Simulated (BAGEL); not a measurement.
# A workflow on C3H8Si (SMILES CC(C)[SiH]), part 2 of 2

BAGEL 1.2.2. Earlier steps stand in the parts before.

### Step 4. Bond 12-4 at 2.906 A: the energy at PBE0/6-31G(d) (density fitting with svp-jkfit, spherical functions) (run 11)

dft.json

```json
{ "bagel": [

{
  "title": "molecule",
  "basis": "6-31gs.json",
  "df_basis": "svp-jkfit",
  "angstrom": true,
  "geometry": [
    { "atom": "C", "xyz": [       0.382132,      -0.188410,      -1.602270 ] },
    { "atom": "C", "xyz": [       0.732832,      -1.531710,      -0.999670 ] },
    { "atom": "C", "xyz": [       1.425132,      -1.452910,       0.364630 ] },
    { "atom": "Si", "xyz": [      -0.533768,      -2.601110,      -0.071870 ] },
    { "atom": "H", "xyz": [      -0.204868,      -0.307910,      -2.515970 ] },
    { "atom": "H", "xyz": [      -0.215368,       0.403490,      -0.903870 ] },
    { "atom": "H", "xyz": [       1.275432,       0.390990,      -1.861870 ] },
    { "atom": "H", "xyz": [       1.329432,      -2.129810,      -1.689870 ] },
    { "atom": "H", "xyz": [       1.385632,      -0.449510,       0.785530 ] },
    { "atom": "H", "xyz": [       0.919932,      -2.106310,       1.159130 ] },
    { "atom": "H", "xyz": [       2.442732,      -1.842910,       0.369030 ] },
    { "atom": "H", "xyz": [      -1.874800,      -0.288600,       1.067000 ] }
  ]
},

{ "title": "ks", "xc_func": "pbe0" },

{ "title": "print", "file": "orbitals.molden", "orbitals": true }

]}
```

The basis set 6-31G* is read from a file made from the Basis Set Exchange's data (not shown).

Command:

```sh
$ BAGEL_NUM_THREADS=1 BAGEL dft.json > dft.out
```

The log of the run:

```text
* using 1 threads per process

  ===============================================================
  ===============================================================

  *** Geometry ***

  { "atom" : "C", "xyz" : [      0.722125,     -0.356043,     -3.027851 ] },
  { "atom" : "C", "xyz" : [      1.384852,     -2.894512,     -1.889103 ] },
  { "atom" : "C", "xyz" : [      2.693109,     -2.745602,      0.689051 ] },
  { "atom" : "Si", "xyz" : [     -1.008675,     -4.915386,     -0.135815 ] },
  { "atom" : "H", "xyz" : [     -0.387144,     -0.581866,     -4.754494 ] },
  { "atom" : "H", "xyz" : [     -0.406987,      0.762486,     -1.708067 ] },
  { "atom" : "H", "xyz" : [      2.410217,      0.738864,     -3.518424 ] },
  { "atom" : "H", "xyz" : [      2.512262,     -4.024758,     -3.193391 ] },
  { "atom" : "H", "xyz" : [      2.618465,     -0.849451,      1.484437 ] },
  { "atom" : "H", "xyz" : [      1.738420,     -3.980349,      2.190438 ] },
  { "atom" : "H", "xyz" : [      4.616094,     -3.482595,      0.697366 ] },
  { "atom" : "H", "xyz" : [     -3.542859,     -0.545375,      2.016338 ] },

  Number of auxiliary basis functions:      497

  Since a DF basis is specified, we compute 2- and 3-index integrals:
    o Being stored without compression. Storage requirement is 0.023 GB

  Number of basis functions:       76
  Number of electrons      :       40

    * METHOD: MOLECULE                             0.27

  *** Kohn-Sham DFT ***

    * Removing 23021 points whose weight is below 1.00e-10
    * Grid points: 155851

  === Nuclear Repulsion ===
   156.6372757428

       - DIIS with orbital gradients will be used.

  === KS iteration (pbe0 / 6-31gs.json) ===
      0       -373.61251403          0.15469633           0.41
      1       -370.91053651          0.15130225           0.39
      2       -375.86560838          0.16893754           0.38
      3       -397.85319337          0.08631328           0.39
      4       -400.37842551          0.09323211           0.39
      5       -407.91310542          0.02122654           0.40
      6       -407.88581641          0.01820716           0.38
      7       -408.10250303          0.00672970           0.39
      8       -408.13706990          0.00439530           0.38
      9       -408.15308284          0.00091453           0.38
     10       -408.15328962          0.00046463           0.39
     11       -408.15347234          0.00014959           0.39
     12       -408.15348920          0.00005407           0.38
     13       -408.15349010          0.00002850           0.38
     14       -408.15349047          0.00001312           0.39
     15       -408.15349055          0.00000071           0.39
     16       -408.15349055          0.00000034           0.38
     17       -408.15349055          0.00000026           0.38
     18       -408.15349055          0.00000016           0.39
     19       -408.15349055          0.00000005           0.38
     20       -408.15349055          0.00000001           0.38
     21       -408.15349055          0.00000001           0.39
    * SCF iteration converged.

    * Permanent dipole moment:
           (   -1.344973,     0.416432,     0.617378) a.u.

    * METHOD: KS                                   9.50

    * METHOD: PRINT                                0.02

  ===============================================================
```

It took 9.9 s on 1 thread of Arm Neoverse V1, shared host; peak memory 0.54 GiB.

Runs 12 to 14 aren't shown in full; the table further down has their settings and results.

### Step 5. Bond 12-4 at 4.282 A: the energy at PBE0/6-31G(d) (density fitting with svp-jkfit, spherical functions) (run 15)

input.json

```json
{ "bagel": [

{
  "title": "molecule",
  "basis": "6-31gs.json",
  "df_basis": "svp-jkfit",
  "angstrom": true,
  "geometry": [
    { "atom": "C", "xyz": [    1.017318,   -1.283742,   -2.141701 ] },
    { "atom": "C", "xyz": [    1.368018,   -2.627042,   -1.539101 ] },
    { "atom": "C", "xyz": [    2.060318,   -2.548242,   -0.174801 ] },
    { "atom": "Si", "xyz": [    0.101418,   -3.696442,   -0.611301 ] },
    { "atom": "H", "xyz": [    0.430318,   -1.403242,   -3.055401 ] },
    { "atom": "H", "xyz": [    0.419818,   -0.691842,   -1.443301 ] },
    { "atom": "H", "xyz": [    1.910618,   -0.704342,   -2.401301 ] },
    { "atom": "H", "xyz": [    1.964618,   -3.225142,   -2.229301 ] },
    { "atom": "H", "xyz": [    2.020818,   -1.544842,    0.246099 ] },
    { "atom": "H", "xyz": [    1.555118,   -3.201642,    0.619699 ] },
    { "atom": "H", "xyz": [    3.077918,   -2.938242,   -0.170401 ] },
    { "atom": "H", "xyz": [   -1.874800,   -0.288600,    1.067000 ] }
  ]
},
{ "title": "ks", "xc_func": "pbe0" },
{ "title": "print", "file": "orbitals.molden", "orbitals": true }

]}
```

The basis set 6-31G* is read from a file made from the Basis Set Exchange's data (not shown).

Command:

```sh
$ BAGEL_NUM_THREADS=1 BAGEL input.json > input.out
```

The log of the run:

```text
* using 1 threads per process

  ===============================================================
  ===============================================================

  *** Geometry ***

  { "atom" : "C", "xyz" : [      1.922452,     -2.425921,     -4.047228 ] },
  { "atom" : "C", "xyz" : [      2.585179,     -4.964390,     -2.908479 ] },
  { "atom" : "C", "xyz" : [      3.893437,     -4.815479,     -0.330326 ] },
  { "atom" : "Si", "xyz" : [      0.191652,     -6.985263,     -1.155191 ] },
  { "atom" : "H", "xyz" : [      0.813183,     -2.651743,     -5.773871 ] },
  { "atom" : "H", "xyz" : [      0.793341,     -1.307392,     -2.727444 ] },
  { "atom" : "H", "xyz" : [      3.610545,     -1.331013,     -4.537801 ] },
  { "atom" : "H", "xyz" : [      3.712590,     -6.094635,     -4.212768 ] },
  { "atom" : "H", "xyz" : [      3.818793,     -2.919328,      0.465060 ] },
  { "atom" : "H", "xyz" : [      2.938747,     -6.050227,      1.171061 ] },
  { "atom" : "H", "xyz" : [      5.816422,     -5.552473,     -0.322011 ] },
  { "atom" : "H", "xyz" : [     -3.542859,     -0.545375,      2.016338 ] },

  Number of auxiliary basis functions:      497

  Since a DF basis is specified, we compute 2- and 3-index integrals:
    o Being stored without compression. Storage requirement is 0.023 GB

  Number of basis functions:       76
  Number of electrons      :       40

    * METHOD: MOLECULE                             0.26

  *** Kohn-Sham DFT ***

    * Removing 22484 points whose weight is below 1.00e-10
    * Grid points: 156388

  === Nuclear Repulsion ===
   154.9725988356

       - DIIS with orbital gradients will be used.

  === KS iteration (pbe0 / 6-31gs.json) ===
      0       -373.42044526          0.15534961           0.40
      1       -370.70034667          0.15116015           0.39
      2       -375.84724993          0.16884459           0.39
      3       -397.68047282          0.09259783           0.39
      4       -404.76647837          0.06475375           0.38
      5       -407.45322640          0.02159349           0.37
      6       -407.83606324          0.01187775           0.38
      7       -407.70599370          0.00974232           0.39
      8       -407.94311165          0.00736427           0.38
      9       -408.05607899          0.00534375           0.38
     10       -408.01316047          0.00679781           0.38
     11       -408.06567838          0.00480504           0.39
     12       -408.08280478          0.00303466           0.39
     13       -408.09209364          0.00080216           0.39
     14       -408.09257076          0.00031643           0.39
     15       -408.09256627          0.00032349           0.38
     16       -408.09267076          0.00001788           0.38
     17       -408.09267084          0.00001331           0.39
     18       -408.09267101          0.00000408           0.40
     19       -408.09267102          0.00000076           0.40
     20       -408.09267102          0.00000033           0.45
     21       -408.09267102          0.00000026           0.43
     22       -408.09267102          0.00000005           0.38
     23       -408.09267102          0.00000002           0.38
     24       -408.09267102          0.00000002           0.42
     25       -408.09267102          0.00000001           0.40
    * SCF iteration converged.

    * Permanent dipole moment:
           (   -1.778636,     0.979708,     0.955503) a.u.

    * METHOD: KS                                  11.18

    * METHOD: PRINT                                0.02

  ===============================================================
```

Wall time 12 s (1 thread of Arm Neoverse V1, shared host); peak memory 0.55 GiB.

### Step 6. The series

```
run                                                                level  frozen core orbitals               partner  energy (Eh)  dipole moment (D)  HOMO energy (eV)  LUMO energy (eV)  wall time
  1    PBE0/6-31G* (density fitting with svp-jkfit, spherical functions)                     –  bond 12-4 at 1.300 A  -408.242255               2.15             -5.88             -1.19      9.3 s
  2  RI-MP2/6-31G* (density fitting with svp-jkfit, spherical functions)                     8  bond 12-4 at 1.529 A  -407.565753                  –                 –                 –      1.5 s
  3    PBE0/6-31G* (density fitting with svp-jkfit, spherical functions)                     –  bond 12-4 at 1.529 A  -408.263748               2.04             -6.00             -1.24      9.3 s
  4  RI-MP2/6-31G* (density fitting with svp-jkfit, spherical functions)                     8  bond 12-4 at 1.759 A  -407.554175                  –                 –                 –      1.5 s
  5    PBE0/6-31G* (density fitting with svp-jkfit, spherical functions)                     –  bond 12-4 at 1.759 A  -408.253718               2.11             -6.12             -1.33        9 s
  6  RI-MP2/6-31G* (density fitting with svp-jkfit, spherical functions)                     8  bond 12-4 at 2.065 A  -407.524715                  –                 –                 –      1.5 s
  7    PBE0/6-31G* (density fitting with svp-jkfit, spherical functions)                     –  bond 12-4 at 2.065 A  -408.225998               2.47             -6.17             -1.47      9.6 s
  8  RI-MP2/6-31G* (density fitting with svp-jkfit, spherical functions)                     8  bond 12-4 at 2.447 A  -407.487439                  –                 –                 –      1.5 s
  9    PBE0/6-31G* (density fitting with svp-jkfit, spherical functions)                     –  bond 12-4 at 2.447 A  -408.189752               3.11             -5.92             -1.66      9.9 s
 10  RI-MP2/6-31G* (density fitting with svp-jkfit, spherical functions)                     8  bond 12-4 at 2.906 A  -407.450736                  –                 –                 –      1.7 s
 11    PBE0/6-31G* (density fitting with svp-jkfit, spherical functions)                     –  bond 12-4 at 2.906 A  -408.153491               3.91             -5.45             -2.06      9.9 s
 12  RI-MP2/6-31G* (density fitting with svp-jkfit, spherical functions)                     8  bond 12-4 at 3.517 A  -407.417237                  –                 –                 –      1.6 s
 13    PBE0/6-31G* (density fitting with svp-jkfit, spherical functions)                     –  bond 12-4 at 3.517 A  -408.119108               4.85             -4.98             -2.76       12 s
 14  RI-MP2/6-31G* (density fitting with svp-jkfit, spherical functions)                     8  bond 12-4 at 4.282 A  -407.399100                  –                 –                 –      1.7 s
 15    PBE0/6-31G* (density fitting with svp-jkfit, spherical functions)                     –  bond 12-4 at 4.282 A  -408.092671               5.70             -4.63             -3.26       12 s
```

### Step 7. Summary of results

This closing draws on all 2 parts.

| quantity | value |
| --- | --- |
| bond 12-4 at 4.282 A, run 15: total energy | -408.09267 Eh |
| bond 12-4 at 4.282 A, run 15: dipole moment | 5.70 D |
| bond 12-4 at 4.282 A, run 15: HOMO energy | -4.63 eV |
| bond 12-4 at 4.282 A, run 15: LUMO energy | -3.26 eV |
| bond 12-4 at 4.282 A, run 15: HOMO–LUMO gap | 1.37 eV |

**Reading.** In runs 8, 9, 10, 11, 12, 13, 14, 15 a closed-shell determinant meets a far-stretched bond, which it describes badly. All runs together took 91 s, the longest 12 s.
